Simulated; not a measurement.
# CdSi3: one candidate structure, part 2 of 2

Aim: relax CdSi3 from this start, TiAl3 (D0_22) type (I4/mmm, No. 139), and see where it ends.

DFT PBE, scalar-relativistic, plane waves, PAW. Earlier steps stand in the parts before.

## (5) Results

This closing draws on all 2 parts. Changes of volume or cell count from the first structure of part 1.

Formation energies count from the elements, computed with the same settings in runs not shown here.

```
                          quantity                                                                      value
               cell (conventional)  a = 3.909 Å, b = 3.909 Å, c = 9.269 Å, α = 90.00°, β = 90.00°, γ = 90.00°
                       space group                                                           I4/mmm (No. 139)
                            volume                                                              17.70 Å³/atom
                   gap on the mesh                                                               none (metal)
formation energy from the elements                                                             +0.609 eV/atom
```

What this shows: The space group stayed I4/mmm, and from the first guess the volume went from 17.21 to 17.70 Å³/atom. The formation energy of +0.61 eV/atom is positive, so the elements lie lower than this structure; another structure of the compound can lie lower.

Time and hardware: 3 timed runs behind this (inputs of 4 atoms) took 2.8 s to 5.6 min of wall time each, on one thread of Arm Neoverse V1. Of these: PBE single point, 2.8 s; PBE cell relaxation, 5.6 min. Launch command: `dft run input.yaml --threads 1 --pin off --max-ram 2560MiB --backend cpu --events-out ev --progress --plain --runs-dir out`. Each time covers all that its run computed. The hosts were shared with other jobs. The program was a development build.
